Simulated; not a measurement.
# Ra⁵⁴⁺ in [Ar] 3d10 4p4 4f2: an all-electron calculation

Wanted: eigenvalues, radial structure and energy terms of the radium ion Ra54+.

Program: a radial shooting solver on a logarithmic mesh, Libxc functionals. Level of theory: scalar-relativistic Kohn-Sham, r2SCAN, spin-polarised, spherical densities, finite nucleus; open shells are filled with parallel spins first. These are calculated values, not measurements, unless marked.

### 1 What is computed

* element: radium (Z = 88)
* charge: +54
* electrons: 34
* configuration: [Ar] 3d10 4p4 4f2
* nuclear rms radius: 5.7211 fm

The outer shells:

Ra⁵⁴⁺
```
[Ar] core
3d [↑↓][↑↓][↑↓][↑↓][↑↓]
4p [↑↓][↑ ][↑ ]
4f [↑ ][↑ ][  ][  ][  ][  ][  ]
```

In the logs a row gives level, spin channel, occupation and eigenvalue; Etot, Ekin, Encl (electron-nucleus), Eh (Hartree) and Exc are energies, all in hartree; err is the last residual, it the number of iterations.

### 2 The calculation

The run's settings:

```text
Z 88
configuration [Ar] 3d10 4p4 4f2 4s0 4d0 5p0 5f0
relativity scalar-relativistic
functional r2scan,r2scan
spin polarised
nucleus finite rms 5.7211 fm
c 137.035999084
```

What it wrote:

```text
1s      1   1.0000       -3942.48653620
2s      1   1.0000        -815.15322297
2p      1   3.0000        -704.51173139
3s      1   1.0000        -280.08386567
3p      1   3.0000        -248.58887185
3d      1   5.0000        -220.32659286
4p      1   3.0000        -122.80372969
4f      1   2.0000        -101.67165215
4s      1   0.0000        -134.58719272
4d      1   0.0000        -111.51995661
5p      1   0.0000         -72.86975520
5f      1   0.0000         -63.14126470
1s      2   1.0000       -3942.32981807
2s      2   1.0000        -815.11403804
2p      2   3.0000        -704.41140479
3s      2   1.0000        -279.77086529
3p      2   3.0000        -248.24201145
3d      2   5.0000        -220.03030286
4p      2   1.0000        -121.76519607
4f      2   0.0000        -100.83898875
4s      2   0.0000        -133.49257207
4d      2   0.0000        -110.57375843
5p      2   0.0000         -72.48691899
5f      2   0.0000         -62.79612562
Etot -22646.19918848956
Ekin 26460.79900917304
Encl -52874.30267027247
Eh 4084.0356536423124
Exc -316.7311810324446
err 4.3500212647014906e-06
it 10
```

### 3 Shells

Radial moments (bohr):

| level | occupation | energy (eV) | <r> | outermost maximum (interpolated) | 90 % within | nodes |
| --- | --- | --- | --- | --- | --- | --- |
| 1s up | 1 | -107281 | 0.01456 | 0.00878 | 0.0269 | 0 |
| 1s down | 1 | -107276 | 0.01456 | 0.00878 | 0.0268 | 0 |
| 2s up | 1 | -22181 | 0.06109 | 0.0516 | 0.0952 | 1 |
| 2s down | 1 | -22180 | 0.06109 | 0.0516 | 0.0952 | 1 |
| 2p up | 3 | -19170.7 | 0.05627 | 0.0436 | 0.0919 | 0 |
| 2p down | 3 | -19168.0 | 0.05627 | 0.0436 | 0.0919 | 0 |
| 3s up | 1 | -7621.5 | 0.1554 | 0.145 | 0.228 | 2 |
| 3s down | 1 | -7613.0 | 0.1553 | 0.145 | 0.227 | 2 |
| 3p up | 3 | -6764.4 | 0.1578 | 0.146 | 0.235 | 1 |
| 3p down | 3 | -6755.0 | 0.1577 | 0.146 | 0.235 | 1 |
| 3d up | 5 | -5995.4 | 0.1427 | 0.119 | 0.220 | 0 |
| 3d down | 5 | -5987.3 | 0.1425 | 0.119 | 0.219 | 0 |
| 4s up | 0 | -3662.3 | 0.3098 | 0.306 | 0.438 | 3 |
| 4s down | 0 | -3632.5 | 0.3102 | 0.306 | 0.438 | 3 |
| 4p up | 3 | -3341.7 | 0.3215 | 0.319 | 0.458 | 2 |
| 4p down | 1 | -3313.4 | 0.3222 | 0.319 | 0.459 | 2 |
| 4d up | 0 | -3034.6 | 0.3175 | 0.312 | 0.461 | 1 |
| 4d down | 0 | -3008.9 | 0.3180 | 0.312 | 0.462 | 1 |
| 4f up | 2 | -2766.6 | 0.2903 | 0.255 | 0.426 | 0 |
| 4f down | 0 | -2744.0 | 0.2900 | 0.254 | 0.427 | 0 |
| 5p up | 0 | -1982.9 | 0.5429 | 0.565 | 0.756 | 3 |
| 5p down | 0 | -1972.5 | 0.5442 | 0.567 | 0.758 | 3 |
| 5f up | 0 | -1718.2 | 0.5301 | 0.548 | 0.760 | 1 |
| 5f down | 0 | -1708.8 | 0.5322 | 0.550 | 0.763 | 1 |

Radial density 4πr²ρ:

| r (bohr) | 4πr²ρ (e/bohr) |
| --- | --- |
| 0.000569 | 7.867 |
| 0.000816 | 13.13 |
| 0.00116 | 21.24 |
| 0.00166 | 33.77 |
| 0.00236 | 51.14 |
| 0.00339 | 73.97 |
| 0.00482 | 98.42 |
| 0.00691 | 118.6 |
| 0.00990 | 124.8 |
| 0.0141 | 116.2 |
| 0.0202 | 111.0 |
| 0.0287 | 133.5 |
| 0.0411 | 164.9 |
| 0.0585 | 149.4 |
| 0.0838 | 122.8 |
| 0.120 | 146.5 |
| 0.171 | 112.8 |
| 0.245 | 45.90 |
| 0.348 | 24.28 |
| 0.499 | 4.555 |
| 0.710 | 0.1129 |

Radial Coulomb (F) and exchange (G) integrals, eV:

```
integral  shells   value
      F0  4f, 4f  84.687
      F2  4f, 4f  46.271
      F4  4f, 4f  30.589
      F6  4f, 4f  22.517
      F0  4f, 4p  78.939
      F2  4f, 4p  39.547
      G2  4f, 4p  29.382
      G4  4f, 4p  22.135
      F0  4f, 3d  103.24
      F2  4f, 3d  37.165
```

X-ray form factor f at sin θ/λ (1/Å): 0.05: 33.98, 0.15: 33.81, 0.25: 33.48, 0.4: 32.69, 0.6: 31.18, 1: 27.17, 1.5: 21.82.

### 4 What came out

```
                        quantity                      value
                    total energy        -22646.1992 hartree
exchange-correlation share of it                     1.40 %
                            −T/E                     1.1684
          highest occupied level          4f up, -2766.6 eV
    most extended occupied level  4p down, <r> = 0.322 bohr
 radius at density 0.001 e/bohr³                 0.834 bohr
    maxima of the radial density                          3
```

What this shows: The radial density shows 3 maxima for 4 occupied principal shells; where shells overlap, one shows as a shoulder or not at all. Relativity lifts −T/E to 1.168. This is not the tabulated ground configuration, so its levels and sizes aren't those of the ground state, and no measured value stands beside it.

Cost: the run behind this took 0.15 s of wall time on one thread (processor not recorded).
